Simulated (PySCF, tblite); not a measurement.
# C₂H₆F₆N₂Te, a solvent cluster: infrared bands, interaction energy, NMR shifts and electronic excitations, part 4 of 4

tblite 0.8.0 and PySCF 2.14.0. Atoms count from 0, parts from 1. Earlier steps stand in the parts before.

### 10 Counterpoise and decomposition: minimum 2 of the search, PBE0-D3(BJ)/def2-SVP

What the job is given:

```
{"job": {"kind": "inter", "xc": "PBE0", "basis": "def2-SVP", "disp": "d3bj"}, "charge": 0, "multiplicity": 1, "parts": [{"atoms": "0-8", "charge": 0, "multiplicity": 1}, {"atoms": "9-12", "charge": 0, "multiplicity": 1}, {"atoms": "13-16", "charge": 0, "multiplicity": 1}]}
F      2.153184     0.043734     0.891734
C      2.106391     0.273448    -0.428349
F      3.380063     0.219743    -0.866944
F      1.707138     1.549781    -0.578609
Te     0.905171    -1.097173    -1.659543
C     -0.921021    -0.424666    -0.724395
F     -1.715553    -1.451547    -0.372295
F     -0.713529     0.295640     0.375882
F     -1.659790     0.329905    -1.558431
N     -0.998052    -2.295345    -3.047724
H     -0.635045    -2.845435    -3.817859
H     -1.536111    -2.911661    -2.448997
H     -1.634778    -1.604986    -3.431589
N      0.685415    -2.409515     1.101282
H      1.596504    -2.755635     1.384727
H      0.433799    -1.677756     1.758090
H      0.020068    -3.165659     1.223895
```

Level: PBE0-D3(BJ)/def2-SVP interaction energy, counterpoise and uncorrected, gas phase.

Output:

```text
part 1, own basis, geometry of the cluster
coarse grid: 50192 points
cycle   1  E = -940.1539698039  dE = -2.474e+01  |g| = 2.889e+00  |ddm| = 8.667e+00
cycle   2  E = -938.2286595508  dE =  1.925e+00  |g| = 3.702e+00  |ddm| = 8.974e+00
cycle   3  E = -941.9039740388  dE = -3.675e+00  |g| = 8.629e-01  |ddm| = 5.700e+00
cycle   4  E = -942.0488970879  dE = -1.449e-01  |g| = 4.890e-01  |ddm| = 1.424e+00
cycle   5  E = -942.1015625938  dE = -5.267e-02  |g| = 1.618e-01  |ddm| = 5.326e-01
cycle   6  E = -942.1065471840  dE = -4.985e-03  |g| = 2.759e-02  |ddm| = 1.377e-01
cycle   7  E = -942.1066757304  dE = -1.285e-04  |g| = 1.335e-02  |ddm| = 2.704e-02
cycle   8  E = -942.1067047301  dE = -2.900e-05  |g| = 2.948e-03  |ddm| = 9.902e-03
cycle   9  E = -942.1067063391  dE = -1.609e-06  |g| = 7.687e-04  |ddm| = 3.274e-03
final grid: 106088 points
cycle  10  E = -942.1066400364  dE =  1.004e-07  |g| = 1.081e-03  |ddm| = 2.222e-03
cycle  11  E = -942.1066397368  dE =  2.996e-07  |g| = 1.572e-03  |ddm| = 2.681e-03
cycle  12  E = -942.1066403251  dE = -5.883e-07  |g| = 1.269e-04  |ddm| = 1.529e-03
cycle  13  E = -942.1066403278  dE = -2.697e-09  |g| = 9.396e-06  |ddm| = 9.182e-05
cycle  14  E = -942.1066403278  dE = -1.387e-11  |g| = 1.777e-06  |ddm| = 9.865e-06
converged SCF energy = -942.1066403278

part 2, own basis, geometry of the cluster
coarse grid: 2928 points
cycle   1  E = -56.4090622555  dE = -8.685e-02  |g| = 3.671e-01  |ddm| = 1.607e+00
cycle   2  E = -56.3970236871  dE =  1.204e-02  |g| = 4.384e-01  |ddm| = 5.809e-01
cycle   3  E = -56.4386139769  dE = -4.159e-02  |g| = 1.727e-02  |ddm| = 3.279e-01
cycle   4  E = -56.4386753398  dE = -6.136e-05  |g| = 1.763e-03  |ddm| = 1.465e-02
cycle   5  E = -56.4386759445  dE = -6.046e-07  |g| = 2.214e-04  |ddm| = 1.474e-03
final grid: 27112 points
cycle   6  E = -56.4404207119  dE = -4.012e-06  |g| = 5.351e-03  |ddm| = 8.257e-03
cycle   7  E = -56.4404174615  dE =  3.250e-06  |g| = 6.675e-03  |ddm| = 8.625e-03
cycle   8  E = -56.4404268760  dE = -9.414e-06  |g| = 4.705e-05  |ddm| = 4.710e-03
cycle   9  E = -56.4404268767  dE = -6.429e-10  |g| = 1.147e-05  |ddm| = 5.242e-05
converged SCF energy = -56.4404268767

part 3, own basis, geometry of the cluster
coarse grid: 2928 points
cycle   1  E = -56.4091381724  dE = -8.781e-02  |g| = 3.662e-01  |ddm| = 1.606e+00
cycle   2  E = -56.3969962540  dE =  1.214e-02  |g| = 4.382e-01  |ddm| = 5.843e-01
cycle   3  E = -56.4386020023  dE = -4.161e-02  |g| = 1.748e-02  |ddm| = 3.302e-01
cycle   4  E = -56.4386648998  dE = -6.290e-05  |g| = 1.765e-03  |ddm| = 1.465e-02
cycle   5  E = -56.4386655080  dE = -6.082e-07  |g| = 2.210e-04  |ddm| = 1.482e-03
final grid: 27112 points
cycle   6  E = -56.4405608994  dE = -4.231e-06  |g| = 5.237e-03  |ddm| = 7.919e-03
cycle   7  E = -56.4405577352  dE =  3.164e-06  |g| = 6.557e-03  |ddm| = 8.554e-03
cycle   8  E = -56.4405668270  dE = -9.092e-06  |g| = 5.056e-05  |ddm| = 4.645e-03
cycle   9  E = -56.4405668277  dE = -7.342e-10  |g| = 1.198e-05  |ddm| = 5.635e-05
converged SCF energy = -56.4405668277

part 1, own basis, relaxed alone: E = -942.1110810994 (as before)

part 2, own basis, relaxed alone: E = -56.4404444798 (as before)

part 3, own basis, relaxed alone: E = -56.4404444798 (as before)

cluster
final grid: 160304 points
cycle   1  E = -1055.0006783688  dE = -3.291e-02  |g| = 1.383e-01  |ddm| = 9.749e-01
cycle   2  E = -1054.9960169005  dE =  4.661e-03  |g| = 1.981e-01  |ddm| = 3.978e-01
cycle   3  E = -1055.0059123234  dE = -9.895e-03  |g| = 1.721e-02  |ddm| = 2.349e-01
cycle   4  E = -1055.0059646043  dE = -5.228e-05  |g| = 7.215e-03  |ddm| = 2.270e-02
cycle   5  E = -1055.0059737496  dE = -9.145e-06  |g| = 1.885e-03  |ddm| = 6.894e-03
cycle   6  E = -1055.0059746209  dE = -8.713e-07  |g| = 4.892e-04  |ddm| = 2.607e-03
cycle   7  E = -1055.0059746685  dE = -4.764e-08  |g| = 1.290e-04  |ddm| = 5.311e-04
cycle   8  E = -1055.0059746723  dE = -3.810e-09  |g| = 3.248e-05  |ddm| = 1.725e-04
cycle   9  E = -1055.0059746725  dE = -2.069e-10  |g| = 1.442e-05  |ddm| = 4.681e-05
converged SCF energy = -1055.0059746725

part 1 in the basis of the cluster
final grid: 160304 points
cycle   1  E = -942.1118965461  dE = -5.245e-03  |g| = 1.216e-02  |ddm| = 3.313e-01
cycle   2  E = -942.1119165302  dE = -1.998e-05  |g| = 1.220e-02  |ddm| = 2.475e-02
cycle   3  E = -942.1119410042  dE = -2.447e-05  |g| = 2.386e-03  |ddm| = 1.031e-02
cycle   4  E = -942.1119418787  dE = -8.745e-07  |g| = 8.958e-04  |ddm| = 2.403e-03
cycle   5  E = -942.1119420149  dE = -1.362e-07  |g| = 2.026e-04  |ddm| = 8.204e-04
cycle   6  E = -942.1119420232  dE = -8.295e-09  |g| = 2.022e-05  |ddm| = 2.656e-04
cycle   7  E = -942.1119420233  dE = -7.594e-11  |g| = 1.281e-05  |ddm| = 3.813e-05
converged SCF energy = -942.1119420233

part 2 in the basis of the cluster
final grid: 160304 points
cycle   1  E = -56.4448719889  dE = -4.447e-03  |g| = 1.879e-02  |ddm| = 3.227e-01
cycle   2  E = -56.4449175743  dE = -4.559e-05  |g| = 1.993e-02  |ddm| = 3.832e-02
cycle   3  E = -56.4450029271  dE = -8.535e-05  |g| = 2.397e-03  |ddm| = 1.588e-02
cycle   4  E = -56.4450045697  dE = -1.643e-06  |g| = 8.019e-05  |ddm| = 3.375e-03
cycle   5  E = -56.4450045714  dE = -1.739e-09  |g| = 2.189e-05  |ddm| = 1.171e-04
cycle   6  E = -56.4450045715  dE = -1.180e-10  |g| = 1.381e-06  |ddm| = 2.463e-05
converged SCF energy = -56.4450045715

part 3 in the basis of the cluster
final grid: 160304 points
cycle   1  E = -56.4441671686  dE = -3.608e-03  |g| = 1.610e-02  |ddm| = 1.860e-01
cycle   2  E = -56.4442163405  dE = -4.917e-05  |g| = 1.639e-02  |ddm| = 3.163e-02
cycle   3  E = -56.4442741945  dE = -5.785e-05  |g| = 2.367e-03  |ddm| = 1.329e-02
cycle   4  E = -56.4442757703  dE = -1.576e-06  |g| = 1.710e-04  |ddm| = 2.992e-03
cycle   5  E = -56.4442757775  dE = -7.234e-09  |g| = 1.701e-05  |ddm| = 1.890e-04
cycle   6  E = -56.4442757776  dE = -8.501e-11  |g| = 2.393e-06  |ddm| = 2.511e-05
converged SCF energy = -56.4442757776

Interaction energy (kcal/mol)
  counterpoise       -6.889
  uncorrected       -15.415
  dispersion part    -3.907
  deformation         2.764
  binding            -4.125

Decomposition of the uncorrected value (kcal/mol)
  electrostatic     -33.995
  Pauli              46.461
  orbital           -23.973
  dispersion         -3.907

Charge of each part in the cluster: -0.117 0.094 0.023
```

Wall time 74 s (1 thread of Intel Xeon 6975P-C, shared host); peak memory 0.74 GiB.

In short: -6.89 kcal/mol with counterpoise, basis-set superposition error 8.53.

### 11 Nuclear shieldings: minimum 2 of the search, PBE0/def2-SVP+pcSseg-1

Same as in step 10 but for these lines:

```diff
@@ -1,2 +1,2 @@
-{"job": {"kind": "inter", "xc": "PBE0", "basis": "def2-SVP", "disp": "d3bj"}, "charge": 0, "multiplicity": 1, "parts": [{"atoms": "0-8", "charge": 0, "multiplicity": 1}, {"atoms": "9-12", "charge": 0, "multiplicity": 1}, {"atoms": "13-16", "charge": 0, "multiplicity": 1}]}
+{"job": {"kind": "nmr", "xc": "PBE0", "basis": {"default": "pcSseg-1", "Te": "def2-SVP"}, "pop": false}, "charge": 0, "multiplicity": 1, "parts": [{"atoms": "0-8", "charge": 0, "multiplicity": 1}, {"atoms": "9-12", "charge": 0, "multiplicity": 1}, {"atoms": "13-16", "charge": 0, "multiplicity": 1}]}
 F      2.153184     0.043734     0.891734
```

Method: GIAO PBE0/pcSseg-1 Te:def2-SVP NMR shielding, scalar relativity only through core potentials, gas phase.

Output:

```text
coarse grid: 75264 points
cycle   1  E = -1053.2391673026  dE = -2.454e+01  |g| = 3.094e+00  |ddm| = 9.216e+00
cycle   2  E = -1050.4845679430  dE =  2.755e+00  |g| = 3.495e+00  |ddm| = 1.178e+01
cycle   3  E = -1055.2939315594  dE = -4.809e+00  |g| = 8.811e-01  |ddm| = 9.402e+00
cycle   4  E = -1055.4602516934  dE = -1.663e-01  |g| = 6.531e-01  |ddm| = 1.740e+00
cycle   5  E = -1055.5456318595  dE = -8.538e-02  |g| = 1.370e-01  |ddm| = 6.163e-01
cycle   6  E = -1055.5487996459  dE = -3.168e-03  |g| = 6.136e-02  |ddm| = 1.506e-01
cycle   7  E = -1055.5494447977  dE = -6.452e-04  |g| = 1.012e-02  |ddm| = 4.449e-02
cycle   8  E = -1055.5494616480  dE = -1.685e-05  |g| = 4.733e-03  |ddm| = 1.052e-02
cycle   9  E = -1055.5494653818  dE = -3.734e-06  |g| = 9.393e-04  |ddm| = 3.679e-03
final grid: 160304 points
cycle  10  E = -1055.5493691453  dE = -1.445e-08  |g| = 1.280e-03  |ddm| = 2.602e-03
cycle  11  E = -1055.5493688290  dE =  3.163e-07  |g| = 1.851e-03  |ddm| = 2.466e-03
cycle  12  E = -1055.5493694554  dE = -6.264e-07  |g| = 1.445e-04  |ddm| = 1.376e-03
cycle  13  E = -1055.5493694590  dE = -3.608e-09  |g| = 1.743e-05  |ddm| = 1.312e-04
cycle  14  E = -1055.5493694590  dE = -6.457e-11  |g| = 6.071e-06  |ddm| = 2.350e-05
converged SCF energy = -1055.5493694590

GIAO shielding tensors (ppm)
atom      isotropic    diamagn.    paramagn.     s11        s22        s33       span
  0 F      228.468     477.353    -248.885    147.886    220.671    316.847    168.960
  1 C       38.103     244.578    -206.475     18.854     37.990     57.465     38.611
  2 F      232.211     470.953    -238.742    145.466    227.345    323.821    178.356
  3 F      207.495     477.143    -269.647    124.946    182.274    315.267    190.321
  4 Te         nan         nan         nan        nan        nan        nan        nan
  5 C       35.780     239.138    -203.358     11.741     40.255     55.344     43.603
  6 F      224.708     474.872    -250.164    151.384    197.092    325.647    174.263
  7 F      220.271     478.111    -257.840    143.599    214.177    303.037    159.438
  8 F      209.151     474.124    -264.973    129.897    176.332    321.223    191.326
  9 N      235.424     315.855     -80.431    223.884    229.779    252.608     28.724
 10 H       31.012      27.673       3.339     24.932     25.787     42.318     17.386
 11 H       30.122      29.764       0.358     23.171     28.832     38.363     15.192
 12 H       30.199      29.325       0.874     23.230     28.588     38.779     15.549
 13 N      240.120     315.646     -75.526    226.077    244.486    249.796     23.719
 14 H       31.638      30.651       0.988     25.655     28.435     40.826     15.171
 15 H       30.881      32.762      -1.881     25.395     29.247     37.999     12.605
 16 H       31.530      30.933       0.597     25.194     28.297     41.099     15.905

== part 1 alone, relaxed ==
coarse grid: 50192 points
cycle   1  E = -940.5984741687  dE = -2.458e+01  |g| = 2.895e+00  |ddm| = 8.413e+00
cycle   2  E = -938.6154312664  dE =  1.983e+00  |g| = 3.551e+00  |ddm| = 9.390e+00
cycle   3  E = -942.3590240333  dE = -3.744e+00  |g| = 9.298e-01  |ddm| = 6.507e+00
cycle   4  E = -942.5463770328  dE = -1.874e-01  |g| = 4.065e-01  |ddm| = 1.192e+00
cycle   5  E = -942.5753877094  dE = -2.901e-02  |g| = 1.722e-01  |ddm| = 3.513e-01
cycle   6  E = -942.5795242946  dE = -4.137e-03  |g| = 1.959e-02  |ddm| = 8.853e-02
cycle   7  E = -942.5795811090  dE = -5.681e-05  |g| = 5.694e-03  |ddm| = 1.626e-02
cycle   8  E = -942.5795873913  dE = -6.282e-06  |g| = 3.163e-03  |ddm| = 6.245e-03
cycle   9  E = -942.5795887547  dE = -1.363e-06  |g| = 4.808e-04  |ddm| = 1.675e-03
final grid: 106088 points
cycle  10  E = -942.5796134057  dE = -2.837e-08  |g| = 6.893e-04  |ddm| = 1.494e-03
cycle  11  E = -942.5796133351  dE =  7.057e-08  |g| = 9.800e-04  |ddm| = 1.092e-03
cycle  12  E = -942.5796134833  dE = -1.482e-07  |g| = 5.149e-05  |ddm| = 6.049e-04
cycle  13  E = -942.5796134837  dE = -4.220e-10  |g| = 1.473e-05  |ddm| = 4.136e-05
converged SCF energy = -942.5796134837

GIAO shielding tensors (ppm)
atom      isotropic    diamagn.    paramagn.     s11        s22        s33       span
  0 F      191.019     473.980    -282.961    123.786    147.928    301.343    177.557
  1 C       38.637     241.617    -202.980     19.634     41.811     54.465     34.831
  2 F      208.336     469.933    -261.597    129.208    187.617    308.182    178.973
  3 F      192.236     475.338    -283.102    120.754    157.701    298.255    177.501
  4 Te         nan         nan         nan        nan        nan        nan        nan
  5 C       38.610     241.603    -202.993     19.631     41.791     54.408     34.777
  6 F      208.487     469.938    -261.450    129.455    187.797    308.210    178.755
  7 F      192.294     475.324    -283.030    120.850    157.646    298.386    177.536
  8 F      191.112     473.985    -282.873    123.646    148.300    301.388    177.742

== part 2 alone, relaxed ==
coarse grid: 2928 points
cycle   1  E = -56.4475659517  dE = -8.268e-02  |g| = 3.715e-01  |ddm| = 1.418e+00
cycle   2  E = -56.4339249949  dE =  1.364e-02  |g| = 4.575e-01  |ddm| = 4.923e-01
cycle   3  E = -56.4772564799  dE = -4.333e-02  |g| = 1.784e-02  |ddm| = 2.704e-01
cycle   4  E = -56.4773140844  dE = -5.760e-05  |g| = 2.256e-03  |ddm| = 1.089e-02
cycle   5  E = -56.4773149937  dE = -9.093e-07  |g| = 1.507e-04  |ddm| = 1.336e-03
final grid: 27112 points
cycle   6  E = -56.4792315355  dE = -4.718e-06  |g| = 5.626e-03  |ddm| = 7.780e-03
cycle   7  E = -56.4792276922  dE =  3.843e-06  |g| = 7.188e-03  |ddm| = 7.060e-03
cycle   8  E = -56.4792379416  dE = -1.025e-05  |g| = 5.854e-05  |ddm| = 3.921e-03
cycle   9  E = -56.4792379425  dE = -9.095e-10  |g| = 1.476e-05  |ddm| = 5.280e-05
converged SCF energy = -56.4792379425

GIAO shielding tensors (ppm)
atom      isotropic    diamagn.    paramagn.     s11        s22        s33       span
  0 N      267.741     312.442     -44.701    227.794    287.710    287.720     59.926
  1 H       31.716      30.793       0.924     25.919     26.714     42.517     16.598
  2 H       31.720      30.797       0.923     25.920     26.717     42.521     16.601
  3 H       31.719      30.796       0.923     25.920     26.717     42.521     16.601
```

Wall time 76 s (1 thread of Intel Xeon 6975P-C, shared host); peak memory 1.1 GiB.

In short: δ C5 151.1, C1 148.8, F3 -36.5, F8 -38.2, H11 1.59, H12 1.52 ppm.

### 12 Side by side

Energies in kcal/mol, with wall time:

```
                                          run  counterpoise  BSSE  electrostatic  Pauli  orbital  dispersion     time
                         PBE0-D3(BJ)/def2-SVP        -16.36  8.12         -46.76  54.31   -28.50       -3.53  2.5 min
                       revPBE-D3(BJ)/def2-SVP        -11.86  9.66         -44.49  62.64   -31.22       -8.45  1.7 min
minimum 2 of the search, PBE0-D3(BJ)/def2-SVP         -6.89  8.53         -34.00  46.46   -23.97       -3.91     74 s
```

### 13 Comparing the runs: electronic excitations

Excitations and ground-state properties, with basis size and wall time:

```
                          run  lowest singlet (eV)  brightest (eV)      f  gap (eV)  α (Å³)  μ (D)  functions     time
WP04/def2-SVP+jun-cc-pV(D+d)Z                 4.68            6.26  0.245      5.25   13.44   7.87        236  2.8 min
PBE0/def2-SVP+jun-cc-pV(D+d)Z                 4.82            6.03  0.295      5.98   14.40   7.26        236  2.8 min
        BLYP/def2-SVP+cc-pVDZ                 4.54            5.53  0.058      4.37   12.43   6.60        196  1.9 min
```

### 14 Results

What follows sums up all 4 parts.

| quantity | value |
| --- | --- |
| binding energy (GFN2-xTB) | -31.35 kcal/mol |
| strongest single infrared mode (GFN2-xTB) | 1038 cm⁻¹ |
| interaction energy, counterpoise (PBE0-D3(BJ)/def2-SVP) | -16.36 kcal/mol |
| superposition error | 8.12 kcal/mol |
| binding energy (with deformation) | -12.75 kcal/mol |
| ΔG of binding, 298 K, 1 atm (xTB thermal terms) | +8.7 kcal/mol |
| $^{13}$C shifts against TMS (PBE0/def2-SVP+pcSseg-1) | 149.1, 148.6 ppm |
| $^{1}$H shifts against TMS (PBE0/def2-SVP+pcSseg-1) | 1.36, 1.23, 1.12, 1.07, 0.44, 0.39 ppm |
| $^{19}$F shifts against CFCl3 (PBE0/def2-SVP+pcSseg-1) | -39.4, -41.1, -42.6, -50.6, -52.8, -58.4 ppm |
| $^{15}$N shifts against NH3 (PBE0/def2-SVP+pcSseg-1) | 32.4, 32.2 ppm |
| largest proton shift on binding | H16, +1.36 ppm |
| lowest singlet (WP04/def2-SVP+jun-cc-pV(D+d)Z) | 4.68 eV (265 nm), f = 0.000 |
| brightest single state of those computed | state 6, 6.26 eV, f = 0.245 |
| range of the interaction energy over the runs of this table | -16.36 to -6.89 kcal/mol |
| range of the lowest singlet | 4.54 to 4.82 eV |

**Reading.** At its xTB geometry the search ends with the contact Te4···N13 (chalcogen bond, 2.68 Å); 3 starts can't prove it the lowest minimum. Further contacts there: Te4···N9 (chalcogen bond, 2.69 Å). At GFN2-xTB the lowest mode is imaginary (20i cm⁻¹), so the geometry is not a minimum there. The attractive terms split as electrostatic 59 %, orbital 36 %, dispersion 4 %, against 54.31 kcal/mol of Pauli repulsion. The terms sum to the uncorrected energy, so the orbital term holds the superposition error. The superposition error is 50 % of the corrected value, so this basis is small for the task. Pairs sum to -20.64 kcal/mol; the many-body rest, +4.29, is anticooperative. With harmonic xTB thermal terms the free energy of binding in the gas phase is about +8.7 kcal/mol; soft modes make that rough, and the xTB geometry has an imaginary mode. The geometry is that of tight binding, not a minimum at this level, so the binding values are rough. A part with a negative deformation was relaxed at another level. On binding (GIAO PBE0/pcSseg-1 Te:def2-SVP NMR shielding, core potentials from Rb on, gas phase), H16 moves most among the protons, 1.36 ppm downfield. The interaction energy runs from -16.36 (PBE0-D3(BJ)/def2-SVP) to -6.89 kcal/mol (minimum 2 of the search, PBE0-D3(BJ)/def2-SVP). The lowest singlet runs from 4.54 eV (BLYP/def2-SVP+cc-pVDZ) to 4.82 eV (PBE0/def2-SVP+jun-cc-pV(D+d)Z), while the orbital gap spans 4.37 to 5.98 eV. The lowest state need not be the same one in every run. The runs solved for a few states only, so the brightest column depends on that window. Tight-binding geometries are rough for metal atoms; that holds for every run here that uses one unrelaxed. Outside the core-level steps, atoms from Rb on carry core potentials, lighter ones are non-relativistic, and spin-orbit coupling is left out. Spin-orbit coupling is left out, which matters for shieldings and couplings at and beside the heavy atoms.
